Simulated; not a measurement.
# Y4Au: one candidate of a structure search, part 2 of 3

The task: take a trial cell of Y4Au to zero force and stress.

DFT PBE, scalar-relativistic, plane waves, PAW.

## (3) A loose first relaxation

File input.yaml:

```yaml
crystal:
  lattice:
    - [5.05309001, 0.0, 0.0]
    - [0.0, 5.05309001, 0.0]
    - [0.0, 0.0, 5.05309001]
  atoms:
    - { symbol: "Y", position: [0.5, 0.0, 0.0] }
    - { symbol: "Y", position: [0.0, 0.5, 0.0] }
    - { symbol: "Y", position: [0.0, 0.0, 0.5] }
    - { symbol: "Y", position: [0.5, 0.5, 0.5] }
    - { symbol: Au, position: [0.0, 0.0, 0.0] }
basis:
  ecutwfc: 420
kpoints:
  mp_grid: { grid: [4, 4, 4] }
hamiltonian:
  xc: pbe
scf:
  occupations: { method: gaussian, width: 0.1 }
  lower_state_search: "off"
output:
  forces: true
  stress: true
  eigenvalues: true
relax:
  adjacent_minimum: "off"
  f_tol: 0.04
  max_steps: 70
  cell: { stress_tol: 0.4 }
```

Run with:

```sh
$ dft run input.yaml --threads 1 --pin off --max-ram 2048MiB --backend cpu --events-out ev --progress --plain --runs-dir out
```

What it wrote:

```text
Warning: RAYON_NUM_THREADS=1 ignored (pool sized by the plan → 1); use --threads N
Engine: dft, aarch64-unknown-linux-gnu
Pseudopotentials: kind: paw
Pseudopotential: Y, paw, valence charge 11, recommended cutoff 420 eV (normal), Y.paw
Pseudopotential: Au, paw, valence charge 19, recommended cutoff 420 eV (normal), Au.paw
Functional definition: PBE
  parameter kappa = 0.804
  parameter beta = 0.06672455060314922
  exchange = pbe_x(kappa = kappa, mu = beta*pi^2/3)
  correlation = pbe_c(beta = beta)
Crystal: 5 atoms, lattice volume = 129.024 Å³
Basis set: ecut = 420 eV, 2517 PW (Γ), exchange–correlation on 72×72×72 points (8 copies of the dense FFT grid, shifted against one another)
Bands: 38, of which v1, the nominal top of the filled ones, is band 32 counted from 1 (31 counted from 0)
Symmetry: 48 space group operations
Space group: Pm-3m (ITA 221), of the structure as read, at distance tolerance 5.1e-5 Å
k-points: 10 of 64
Non-local potential: Y, projectors of the file, l = 0: 3, l = 1: 2, l = 2: 2, l = 3: 1
Non-local potential: Au, projectors of the file, l = 0: 3, l = 1: 2, l = 2: 2, l = 3: 1
PAW form: soft (Blöchl's): semilocal exchange-correlation on the pseudo side does not see the compensation charge
PAW one-centre angular grid: Y, 590 points (default); XC on 64 Gauss nodes
PAW one-centre angular grid: Au, 590 points (default); XC on 64 Gauss nodes
Initial density: superposition of atomic densities (neutral atoms: chi_scale 0, normalization atom), corrected by the library's trained network
Initial wavefunctions: pseudopotential atomic-orbital guess
Functional: x = pbe(κ = 0.804, μ = 0.2195149727645171), c = pbe(β = 0.06672455060314922)
SCF iter   1: F=—  HF=-28541.767291 eV  |F-HF|=—  |Δ(HF+E_count)|=         —  Δρ=8.81e-3  dr2=3.66e-1  ethr=1.77e-3  ⟨swp⟩=5.0  Hψ=1298  notcnv=0
preconditioner: auto → Kerker (q_TF=auto, 2.421 Å⁻¹)  [metal: Δε(μ)=0.050 eV  Ē_g=5.359 eV  σ=0.100 eV  W_gap=0.28  n_scr=26 (ndim 8)  ℏωp=15.7 eV  f_vac=0.000  D(μ)=5.11/eV (n_scr^D=32)]
SCF iter   2: F=—  HF=-28541.721659 eV  |F-HF|=—  |Δ(HF+E_count)|=   4.56e-2  Δρ=5.01e-3  dr2=1.15e-1  ethr=5.82e-4  ⟨swp⟩=1.1  Hψ=461  notcnv=0
SCF iter   3: F=—  HF=-28541.700720 eV  |F-HF|=—  |Δ(HF+E_count)|=   2.09e-2  Δρ=1.27e-3  dr2=3.72e-3  ethr=1.82e-4  ⟨swp⟩=2.0  Hψ=423  notcnv=0
SCF iter   4: F=—  HF=-28541.700054 eV  |F-HF|=—  |Δ(HF+E_count)|=   6.66e-4  Δρ=5.26e-4  dr2=6.31e-4  ethr=5.91e-6  ⟨swp⟩=2.2  Hψ=558  notcnv=0  defer=2
SCF iter   5: F=—  HF=-28541.699930 eV  |F-HF|=—  |Δ(HF+E_count)|=   1.24e-4  Δρ=1.65e-4  dr2=5.66e-5  ethr=1.00e-6  ⟨swp⟩=2.0  Hψ=469  notcnv=0  defer=2
SCF iter   6: F=—  HF=-28541.699929 eV  |F-HF|=—  |Δ(HF+E_count)|=   1.10e-6  Δρ=5.65e-5  dr2=1.06e-5  ethr=8.99e-8  ⟨swp⟩=2.0  Hψ=483  notcnv=0  defer=7
SCF iter   7: F=-28541.699928 eV  HF=-28541.699928 eV  |F-HF|=1.14e-8  |Δ(HF+E_count)|=   1.16e-6  Δρ=8.42e-6  dr2=9.41e-8  ethr=1.59e-10  ⟨swp⟩=8.3  Hψ=1739  notcnv=0
SCF 1 converged in 7 iterations: F = -28541.699928 eV  dr2 = 9.41e-8
relax step   1: F+E_penalty+E_count = -28541.69992758 eV  Δ(F+E_penalty+E_count) = +0.000e0 eV  max|allowed force component| = 2.019e-29 eV/Å  Δτ_max = 0.0000 Å  P = +25.036 GPa  Ω = 129.024 Å³  (7 SCF iters, dr2 threshold 1.00e-7 eV, accepted)
Crystal: 5 atoms, lattice volume = 148.829 Å³
Basis set: ecut = 420 eV, 2945 PW (Γ), exchange–correlation on 72×72×72 points (8 copies of the dense FFT grid, shifted against one another)
Initial density: handed on by an earlier stage of this run
Initial wavefunctions: those handed on with the density
iter 1 solved again at ethr=2.34e-3 eV; its pass at ethr=3.10e-3 eV (dr2=1.47e0 eV) is discarded
SCF iter   1: F=—  HF=-28544.067328 eV  |F-HF|=—  |Δ(HF+E_count)|=         —  Δρ=1.73e-2  dr2=1.50e0  ethr=2.34e-3  ⟨swp⟩=1.0  Hψ=2028  notcnv=0
preconditioner: auto → Kerker (q_TF=auto, 2.364 Å⁻¹)  [metal: Δε(μ)=0.059 eV  Ē_g=5.229 eV  σ=0.100 eV  W_gap=0.31  n_scr=26 (ndim 8)  ℏωp=14.6 eV  f_vac=0.000  D(μ)=5.59/eV (n_scr^D=32)]
SCF iter   2: F=—  HF=-28543.798296 eV  |F-HF|=—  |Δ(HF+E_count)|=   2.69e-1  Δρ=7.20e-3  dr2=2.10e-1  ethr=2.34e-3  ⟨swp⟩=2.0  Hψ=553  notcnv=0
preconditioner: auto → Resta (q_TF=auto, 2.364 Å⁻¹)  ε∞=9.8  [insulator: Δε(μ)=0.100 eV  Ē_g=4.913 eV  σ=0.100 eV  W_gap=0.50  n_scr=26 (ndim 8)  ℏωp=14.6 eV  f_vac=0.000  D(μ)=5.37/eV (n_scr^D=32)  ε∞_Penn≈9.8]
SCF iter   3: F=—  HF=-28543.750930 eV  |F-HF|=—  |Δ(HF+E_count)|=   4.74e-2  Δρ=2.44e-3  dr2=1.16e-2  ethr=3.33e-4  ⟨swp⟩=2.0  Hψ=505  notcnv=0  defer=1
SCF iter   4: F=—  HF=-28543.748419 eV  |F-HF|=—  |Δ(HF+E_count)|=   2.51e-3  Δρ=5.48e-4  dr2=4.32e-4  ethr=1.84e-5  ⟨swp⟩=2.0  Hψ=687  notcnv=0  defer=1
SCF iter   5: F=—  HF=-28543.748296 eV  |F-HF|=—  |Δ(HF+E_count)|=   1.23e-4  Δρ=1.53e-4  dr2=3.68e-5  ethr=6.86e-7  ⟨swp⟩=2.0  Hψ=667  notcnv=0  defer=1
SCF iter   6: F=—  HF=-28543.748296 eV  |F-HF|=—  |Δ(HF+E_count)|=   5.29e-7  Δρ=4.15e-5  dr2=3.47e-6  ethr=5.85e-8  ⟨swp⟩=1.9  Hψ=396  notcnv=0  defer=1
SCF iter   7: F=-28543.748296 eV  HF=-28543.748296 eV  |F-HF|=1.06e-7  |Δ(HF+E_count)|=   3.04e-7  Δρ=8.41e-6  dr2=1.76e-7  ethr=7.94e-10  ⟨swp⟩=8.6  Hψ=1527  notcnv=0
SCF 2 converged in 7 iterations: F = -28543.748296 eV  dr2 = 1.76e-7
relax step   2: F+E_penalty+E_count = -28543.74829565 eV  Δ(F+E_penalty+E_count) = -2.048e0 eV  max|allowed force component| = 8.930e-29 eV/Å  Δτ_max = 0.0000 Å  P = +9.675 GPa  Ω = 148.829 Å³  energy of the carried Pulay correction = -2.070e-3 eV  (7 SCF iters, dr2 threshold 5.00e-7 eV, accepted)
Crystal: 5 atoms, lattice volume = 164.707 Å³
Basis set: ecut = 420 eV, 3191 PW (Γ), exchange–correlation on 72×72×72 points (8 copies of the dense FFT grid, shifted against one another)
iter 1 solved again at ethr=1.16e-3 eV; its pass at ethr=3.10e-3 eV (dr2=7.28e-1 eV) is discarded
SCF iter   1: F=—  HF=-28544.480575 eV  |F-HF|=—  |Δ(HF+E_count)|=         —  Δρ=1.21e-2  dr2=7.59e-1  ethr=1.16e-3  ⟨swp⟩=1.0  Hψ=1803  notcnv=0
preconditioner: auto → Kerker (q_TF=auto, 2.324 Å⁻¹)  [metal: Δε(μ)=0.056 eV  Ē_g=4.772 eV  σ=0.100 eV  W_gap=0.31  n_scr=32 (ndim 8)  ℏωp=13.9 eV  f_vac=0.000  D(μ)=6.39/eV (n_scr^D=56)]
SCF iter   2: F=—  HF=-28544.341016 eV  |F-HF|=—  |Δ(HF+E_count)|=   1.40e-1  Δρ=4.65e-3  dr2=8.85e-2  ethr=1.16e-3  ⟨swp⟩=2.1  Hψ=555  notcnv=0
SCF iter   3: F=—  HF=-28544.321706 eV  |F-HF|=—  |Δ(HF+E_count)|=   1.93e-2  Δρ=1.88e-3  dr2=7.95e-3  ethr=1.40e-4  ⟨swp⟩=2.0  Hψ=513  notcnv=0  defer=1
SCF iter   4: F=—  HF=-28544.319938 eV  |F-HF|=—  |Δ(HF+E_count)|=   1.77e-3  Δρ=3.14e-4  dr2=1.40e-4  ethr=1.26e-5  ⟨swp⟩=2.1  Hψ=685  notcnv=0  defer=1
SCF iter   5: F=—  HF=-28544.320033 eV  |F-HF|=—  |Δ(HF+E_count)|=   9.46e-5  Δρ=8.46e-5  dr2=1.67e-5  ethr=2.22e-7  ⟨swp⟩=2.0  Hψ=447  notcnv=0  defer=1
SCF iter   6: F=—  HF=-28544.320033 eV  |F-HF|=—  |Δ(HF+E_count)|=   2.97e-7  Δρ=2.46e-5  dr2=1.48e-6  ethr=2.65e-8  ⟨swp⟩=2.0  Hψ=432  notcnv=0  defer=1
SCF iter   7: F=-28544.320033 eV  HF=-28544.320033 eV  |F-HF|=5.43e-8  |Δ(HF+E_count)|=   3.42e-8  Δρ=6.29e-6  dr2=9.92e-8  ethr=7.94e-10  ⟨swp⟩=7.6  Hψ=1488  notcnv=0
SCF 3 converged in 7 iterations: F = -28544.320033 eV  dr2 = 9.92e-8
relax step   3: F+E_penalty+E_count = -28544.32003315 eV  Δ(F+E_penalty+E_count) = -5.717e-1 eV  max|allowed force component| = 2.263e-29 eV/Å  Δτ_max = 0.0000 Å  P = +2.430 GPa  Ω = 164.707 Å³  energy of the carried Pulay correction = -3.529e-3 eV  (7 SCF iters, dr2 threshold 5.00e-7 eV, accepted)
Crystal: 5 atoms, lattice volume = 170.815 Å³
Basis set: ecut = 420 eV, 3287 PW (Γ), exchange–correlation on 72×72×72 points (8 copies of the dense FFT grid, shifted against one another)
iter 1 solved again at ethr=1.51e-4 eV; its pass at ethr=3.10e-3 eV (dr2=9.50e-2 eV) is discarded
SCF iter   1: F=—  HF=-28544.392046 eV  |F-HF|=—  |Δ(HF+E_count)|=         —  Δρ=4.37e-3  dr2=9.82e-2  ethr=1.51e-4  ⟨swp⟩=1.0  Hψ=1807  notcnv=0
preconditioner: auto → Kerker (q_TF=auto, 2.310 Å⁻¹)  [metal: Δε(μ)=0.077 eV  Ē_g=4.436 eV  σ=0.100 eV  W_gap=0.41  n_scr=32 (ndim 8)  ℏωp=13.6 eV  f_vac=0.000  D(μ)=7.72/eV (n_scr^D=80)]
SCF iter   2: F=—  HF=-28544.374014 eV  |F-HF|=—  |Δ(HF+E_count)|=   1.80e-2  Δρ=1.59e-3  dr2=9.58e-3  ethr=1.51e-4  ⟨swp⟩=2.0  Hψ=444  notcnv=0
SCF iter   3: F=—  HF=-28544.372106 eV  |F-HF|=—  |Δ(HF+E_count)|=   1.91e-3  Δρ=6.78e-4  dr2=9.29e-4  ethr=1.52e-5  ⟨swp⟩=2.0  Hψ=475  notcnv=0  defer=1
SCF iter   4: F=—  HF=-28544.371875 eV  |F-HF|=—  |Δ(HF+E_count)|=   2.30e-4  Δρ=1.11e-4  dr2=1.82e-5  ethr=1.47e-6  ⟨swp⟩=2.0  Hψ=700  notcnv=0  defer=1
SCF iter   5: F=—  HF=-28544.372077 eV  |F-HF|=—  |Δ(HF+E_count)|=   2.02e-4  Δρ=3.39e-5  dr2=2.34e-6  ethr=2.89e-8  ⟨swp⟩=2.2  Hψ=542  notcnv=0  defer=1
SCF iter   6: F=-28544.372077 eV  HF=-28544.372078 eV  |F-HF|=4.56e-8  |Δ(HF+E_count)|=   2.69e-7  Δρ=9.60e-6  dr2=2.22e-7  ethr=7.94e-10  ⟨swp⟩=6.8  Hψ=1416  notcnv=0
SCF 4 converged in 6 iterations: F = -28544.372077 eV  dr2 = 2.22e-7
relax step   4: F+E_penalty+E_count = -28544.37207747 eV  Δ(F+E_penalty+E_count) = -5.204e-2 eV  max|allowed force component| = 8.704e-30 eV/Å  Δτ_max = 0.0000 Å  P = +0.382 GPa  Ω = 170.815 Å³  energy of the carried Pulay correction = -4.050e-3 eV  (6 SCF iters, dr2 threshold 5.00e-7 eV, accepted)
Basis set: ecut = 420 eV, 3287 PW (Γ), exchange–correlation on 80×80×80 points (8 copies of the dense FFT grid, shifted against one another)
Initial wavefunctions: pseudopotential atomic-orbital guess (no wavefunctions were taken with the density)
iter 1 solved again at ethr=5.07e-6 eV; its pass at ethr=3.10e-3 eV (dr2=3.20e-3 eV) is discarded
SCF iter   1: F=—  HF=-28544.363580 eV  |F-HF|=—  |Δ(HF+E_count)|=         —  Δρ=1.52e-3  dr2=1.25e-4  ethr=5.07e-6  ⟨swp⟩=3.0  Hψ=2196  notcnv=0
preconditioner: auto → Kerker (q_TF=auto, 2.310 Å⁻¹)  [metal: Δε(μ)=0.081 eV  Ē_g=4.314 eV  σ=0.100 eV  W_gap=0.43  n_scr=32 (ndim 8)  ℏωp=13.6 eV  f_vac=0.000  D(μ)=8.22/eV (n_scr^D=80)]
SCF iter   2: F=—  HF=-28544.375989 eV  |F-HF|=—  |Δ(HF+E_count)|=   1.24e-2  Δρ=7.72e-4  dr2=2.79e-5  ethr=1.99e-7  ⟨swp⟩=2.1  Hψ=513  notcnv=0
SCF iter   3: F=—  HF=-28544.380057 eV  |F-HF|=—  |Δ(HF+E_count)|=   4.07e-3  Δρ=8.33e-5  dr2=1.38e-6  ethr=4.43e-8  ⟨swp⟩=2.1  Hψ=494  notcnv=0
SCF iter   4: F=—  HF=-28544.380109 eV  |F-HF|=—  |Δ(HF+E_count)|=   5.15e-5  Δρ=5.79e-6  dr2=3.87e-8  ethr=2.19e-9  ⟨swp⟩=2.0  Hψ=645  notcnv=0
SCF iter   5: F=—  HF=-28544.380109 eV  |F-HF|=—  |Δ(HF+E_count)|=   6.55e-8  Δρ=1.67e-6  dr2=6.80e-9  ethr=5.08e-12  ⟨swp⟩=5.5  Hψ=1360  notcnv=0
SCF iter   6: F=-28544.380109 eV  HF=-28544.380109 eV  |F-HF|=4.73e-11  |Δ(HF+E_count)|=  6.08e-10  Δρ=4.09e-7  dr2=4.16e-10  ethr=5.08e-12  ⟨swp⟩=4.2  Hψ=1167  notcnv=0
SCF 5 converged in 6 iterations: F = -28544.380109 eV  dr2 = 4.16e-10
relax step   5: F+E_penalty+E_count = -28544.38010862 eV  Δ(F+E_penalty+E_count) = -8.031e-3 eV  max|allowed force component| = 5.877e-30 eV/Å  Δτ_max = 0.0000 Å  P = +0.478 GPa  Ω = 170.815 Å³  stress off target by 4.78e-1 GPa  SCF on the basis re-selected at this cell (its energy is not comparable with the rows above)  (6 SCF iters)
basis re-selected at this cell: Δ(F+E_penalty+E_count) = -8.031e-3 eV, ΔP = +0.096 GPa vs the last step (what re-selecting the basis moved, of the pressure what is left beyond the Pulay correction that the steps carried, after the strain that the cell walked since its last selection, with what the two solves' SCF thresholds leave and, on support functions, any second-order correction that the steps lacked; it is no measure of the basis error at this ecutwfc). The dense FFT grid was sized anew with the basis: this SCF ran on 40×40×40 points, the steps before it on 36×36×36, so part of this shift can come from that change (see relax.cell in the input reference). This SCF's stress stands 4.78e-1 GPa from its target on what of the cell is left free (relax.cell.stress_tol is 4.00e-1 GPa) and its largest allowed force component is 5.88e-30 eV/Å (relax.f_tol is 4.00e-2 eV/Å): not within both, so this SCF does not close the relaxation
Crystal: 5 atoms, lattice volume = 172.406 Å³
Basis set: ecut = 420 eV, 3407 PW (Γ), exchange–correlation on 80×80×80 points (8 copies of the dense FFT grid, shifted against one another)
iter 1 solved again at ethr=7.22e-6 eV; its pass at ethr=3.10e-3 eV (dr2=4.55e-3 eV) is discarded
SCF iter   1: F=—  HF=-28544.383741 eV  |F-HF|=—  |Δ(HF+E_count)|=         —  Δρ=1.13e-3  dr2=6.46e-3  ethr=7.22e-6  ⟨swp⟩=2.2  Hψ=1700  notcnv=0
eigensolver tolerance schedule calibrated: the retry pair's looser diagonalisation under-reported the residual by θ = 0.30 (0.11/decade); ethr = c·dr2/N_el runs at the constant in force after the calibration composes with the one it found (an armed cap, an earlier calibration), c = 7.9e-2
preconditioner: auto → Kerker (q_TF=auto, 2.307 Å⁻¹)  [metal: Δε(μ)=0.077 eV  Ē_g=4.316 eV  σ=0.100 eV  W_gap=0.41  n_scr=32 (ndim 8)  ℏωp=13.6 eV  f_vac=0.000  D(μ)=8.22/eV (n_scr^D=80)]
SCF iter   2: F=—  HF=-28544.382575 eV  |F-HF|=—  |Δ(HF+E_count)|=   1.17e-3  Δρ=3.92e-4  dr2=5.35e-4  ethr=7.22e-6  ⟨swp⟩=2.0  Hψ=471  notcnv=0
SCF iter   3: F=—  HF=-28544.382455 eV  |F-HF|=—  |Δ(HF+E_count)|=   1.20e-4  Δρ=1.73e-4  dr2=6.94e-5  ethr=6.74e-7  ⟨swp⟩=2.0  Hψ=474  notcnv=0
SCF iter   4: F=—  HF=-28544.382428 eV  |F-HF|=—  |Δ(HF+E_count)|=   2.71e-5  Δρ=3.05e-5  dr2=1.37e-6  ethr=8.73e-8  ⟨swp⟩=2.0  Hψ=696  notcnv=0
SCF iter   5: F=-28544.382428 eV  HF=-28544.382428 eV  |F-HF|=2.47e-8  |Δ(HF+E_count)|=   4.62e-8  Δρ=7.96e-6  dr2=1.45e-7  ethr=6.29e-10  ⟨swp⟩=5.7  Hψ=1415  notcnv=0
SCF 6 converged in 5 iterations: F = -28544.382428 eV  dr2 = 1.45e-7
relax step   6: F+E_penalty+E_count = -28544.38242772 eV  Δ(F+E_penalty+E_count) = -2.319e-3 eV  max|allowed force component| = 3.024e-30 eV/Å  Δτ_max = 0.0000 Å  P = +0.012 GPa  Ω = 172.406 Å³  energy of the carried Pulay correction = -9.803e-5 eV  (5 SCF iters, dr2 threshold 5.00e-7 eV, accepted)
iter 1 solved again at ethr=5.20e-6 eV; its pass at ethr=3.10e-3 eV (dr2=3.27e-3 eV) is discarded
SCF iter   1: F=—  HF=-28544.382489 eV  |F-HF|=—  |Δ(HF+E_count)|=         —  Δρ=7.29e-5  dr2=4.35e-7  ethr=5.20e-6  ⟨swp⟩=3.0  Hψ=2160  notcnv=0
eigensolver tolerance schedule: the retry pair's looser diagonalisation over-reported the residual by 7531.49 of it (diagonalisation noise at an unbounded share of the residual, at the tolerance the schedule requests for it); recorded, not acted on — ethr = c·dr2/N_el stays at c = 1.0e-1
preconditioner: auto → Kerker (q_TF=auto, 2.307 Å⁻¹)  [metal: Δε(μ)=0.074 eV  Ē_g=4.286 eV  σ=0.100 eV  W_gap=0.40  n_scr=32 (ndim 8)  ℏωp=13.6 eV  f_vac=0.000  D(μ)=8.35/eV (n_scr^D=80)]
SCF iter   2: F=—  HF=-28544.382513 eV  |F-HF|=—  |Δ(HF+E_count)|=   2.37e-5  Δρ=3.69e-5  dr2=1.10e-7  ethr=6.90e-10  ⟨swp⟩=2.6  Hψ=739  notcnv=0
SCF iter   3: F=—  HF=-28544.382526 eV  |F-HF|=—  |Δ(HF+E_count)|=   1.28e-5  Δρ=8.21e-6  dr2=2.37e-8  ethr=1.74e-10  ⟨swp⟩=1.6  Hψ=393  notcnv=0
SCF iter   4: F=—  HF=-28544.382526 eV  |F-HF|=—  |Δ(HF+E_count)|=   5.92e-7  Δρ=1.38e-6  dr2=4.23e-9  ethr=3.77e-11  ⟨swp⟩=1.7  Hψ=392  notcnv=0
SCF iter   5: F=-28544.382526 eV  HF=-28544.382526 eV  |F-HF|=8.37e-11  |Δ(HF+E_count)|=   7.42e-9  Δρ=3.71e-7  dr2=3.88e-10  ethr=5.08e-12  ⟨swp⟩=4.7  Hψ=1160  notcnv=0
SCF 7 converged in 5 iterations: F = -28544.382526 eV  dr2 = 3.88e-10
relax step   7: F+E_penalty+E_count = -28544.38252650 eV  Δ(F+E_penalty+E_count) = -9.878e-5 eV  max|allowed force component| = 1.327e-29 eV/Å  Δτ_max = 0.0000 Å  P = +0.011 GPa  Ω = 172.406 Å³  stress off target by 1.11e-2 GPa  SCF on the basis re-selected at this cell (its energy is not comparable with the rows above)  (5 SCF iters)
basis re-selected at this cell: Δ(F+E_penalty+E_count) = -9.878e-5 eV, ΔP = -0.001 GPa vs the last step (what re-selecting the basis moved, of the pressure what is left beyond the Pulay correction that the steps carried, after the strain that the cell walked since its last selection, with what the two solves' SCF thresholds leave and, on support functions, any second-order correction that the steps lacked; it is no measure of the basis error at this ecutwfc). This SCF's stress stands 1.11e-2 GPa from its target on what of the cell is left free (relax.cell.stress_tol is 4.00e-1 GPa) and its largest allowed force component is 1.33e-29 eV/Å (relax.f_tol is 4.00e-2 eV/Å): within both
SCF converged after 5 iterations
Free energy (F): -28544.382526 eV
Harris-Foulkes:  -28544.382526 eV  (|F-HF|=8.37e-11)
Internal energy: -28544.340786 eV  (E = F + TS)
E sigma→0 (E₀):  -28544.361656 eV
Entropy (-TS):   -0.041740 eV (-8.348 meV/atom)
Fermi energy:    9.100841 eV
--- Per-component energies (eV) ---
  E_band       = -975.648578
  E_kinetic    = 1818.098402
  E_local      = -6420.218442  (includes V_loc(G=0)·N_el)
  E_nonlocal   = 268.061706
  E_hartree    = 2499.496367
  E_xc         = -919.091084
  E_vxc        = -1068.383627  (∫ρ·V_xc dr)
  E_paw        = -21005.816639  (= ΣΔE_a)
  E_vpaw       = -572.201871  (= ΣTr[D̂ρ^β])
  E_aug_tail   = 0.001386  (compensation charges beyond the density's cutoff)
  E_ewald      = -4784.872481
  E_smearing   = -0.041740  (= −TS)
  E_closure    = -0.000000  (closes the sum)
  Σ components = -28544.382526   (vs F -28544.382526, Δ=0.00e0)
--- Forces (eV/Å), atoms counted from 1 ---
  atom   1  Y      0.00000000     0.00000000     0.00000000
  atom   2  Y      0.00000000    -0.00000000     0.00000000
  atom   3  Y     -0.00000000    -0.00000000    -0.00000000
  atom   4  Y     -0.00000000    -0.00000000     0.00000000
  atom   5  Au     0.00000000     0.00000000     0.00000000
  max |Σ_I F_I| component: 4.41e-29 eV/Å
--- Stress (GPa, compression-positive) ---
        0.011132      -0.000000      -0.000000
       -0.000000       0.011132      -0.000000
       -0.000000      -0.000000       0.011132
  P = ⅓ Tr σ = 0.0111 GPa (0.111 kbar)
--- Band table (eV; the first three rows and the last of 10) ---
  k-point 0: bands = ["-97.8622", "-49.2678", "-49.2678", "-49.2678", "-34.5434", "-34.0902", "-34.0713", "-34.0713", "-14.4888", "-14.4888", "-14.4888", "-14.1316", "-14.1316", "-14.1316", "-14.0533", "-14.0533", "-14.0533", "-13.9851", "-13.9851", "-13.9851", "2.8245", "3.0115", "3.0115", "3.3288", "3.3288", "3.3288", "6.0680", "7.7973", "7.7973", "9.0638", "9.0638", "9.0638", "9.6087", "9.6087", "9.6087", "11.0394", "11.0394", "11.0394"]
  k-point 1: bands = ["-97.8622", "-49.2679", "-49.2678", "-49.2678", "-34.5433", "-34.0875", "-34.0727", "-34.0713", "-14.4853", "-14.4853", "-14.4835", "-14.1276", "-14.1235", "-14.1235", "-14.0568", "-14.0568", "-14.0542", "-14.0238", "-13.9946", "-13.9946", "2.9603", "3.0150", "3.3357", "3.4085", "3.4085", "3.4404", "6.2083", "7.6120", "8.0920", "8.8918", "8.8918", "9.1581", "9.4170", "9.5679", "9.5679", "10.7427", "11.0220", "11.0220"]
  k-point 2: bands = ["-97.8622", "-49.2680", "-49.2678", "-49.2678", "-34.5432", "-34.0840", "-34.0750", "-34.0712", "-14.4817", "-14.4817", "-14.4781", "-14.1138", "-14.1138", "-14.1066", "-14.0794", "-14.0607", "-14.0607", "-14.0552", "-14.0054", "-14.0054", "3.0120", "3.0185", "3.3427", "3.4927", "3.4927", "4.2082", "5.9897", "7.6283", "8.5108", "8.6646", "8.6646", "9.2861", "9.3132", "9.6362", "9.6362", "10.4364", "10.5577", "10.5811"]
  k-point 9: bands = ["-97.8622", "-49.2680", "-49.2680", "-49.2680", "-34.5431", "-34.0750", "-34.0750", "-34.0750", "-14.4967", "-14.4967", "-14.4967", "-14.2459", "-14.1126", "-14.1126", "-14.1126", "-14.0353", "-14.0353", "-14.0028", "-14.0028", "-14.0028", "3.6542", "3.6542", "3.6542", "3.8136", "3.8136", "5.4282", "6.7417", "6.7417", "6.7417", "7.3080", "9.2643", "9.2643", "9.2643", "9.6908", "9.6908", "9.6908", "10.3060", "10.3060"]
--- Relaxed structure (5 steps of the walk, 5 accepted, 2 SCFs on fresh bases) ---
  F+E_penalty+E_count = -28544.38252650 eV   max|allowed force component| = 1.327e-29 eV/Å   (the final SCF, on the basis selected at the relaxed cell)
  cell:  # Å, volume = 172.4063 Å³
    - [5.565672961838112, -2.8848825625300466e-33, 1.2197556314452495e-33]
    - [-3.1416732217816785e-33, 5.565672961838112, 0.0]
    - [1.733336949948512e-33, 0.0, 5.565672961838113]
  atoms:
    - { symbol: Y, position: [0.5, -9.181083969108789e-38, 2.233236643032077e-37] }
    - { symbol: Y, position: [-9.826241228528277e-37, 0.5, 1.985099237622994e-37] }
    - { symbol: Y, position: [-9.826241229683553e-37, 1.9850992289164505e-38, 0.5] }
    - { symbol: Y, position: [0.5, 0.5, 0.5] }
    - { symbol: Au, position: [-4.367218323045591e-37, 5.533464125239805e-37, 2.481374051318462e-38] }
```

Wall time 25 s (1 thread of Arm Neoverse V1, shared host); peak memory 0.41 GiB.

Relaxation path:

```
step  E - E(step 1) (eV/cell)  largest force component (eV/Å)  pressure (GPa)  volume (Å³)
   1                   0.0000                          0.0000           25.04       129.02
   2                  -2.0484                          0.0000            9.68       148.83
   3                  -2.6201                          0.0000            2.43       164.71
   4                  -2.6721                          0.0000            0.38       170.81
   5                  -2.6802                          0.0000            0.48       170.81
   6                  -2.6825                          0.0000            0.01       172.41
   7                  -2.6826                          0.0000            0.01       172.41
```

Step 1 is the start. Steps 5, 7 each repeat the geometry before them on a plane-wave basis chosen anew, so the energy can jump there without any move.

|  | before | after | change |
| --- | --- | --- | --- |
| a (Å) | 5.053 | 5.566 | +10.1 % |
| b (Å) | 5.053 | 5.566 | +10.1 % |
| c (Å) | 5.053 | 5.566 | +10.1 % |
| volume (Å³/atom) | 25.80 | 34.48 | +33.6 % |
| shortest distance (Å) | 2.527 | 2.783 | +10.1 % |
| space group (0.01 Å) | Pm-3m | Pm-3m | same |

The run keeps the 48 symmetry operations of the start, so it could not have lowered the symmetry.

[end of part 2 of 3]
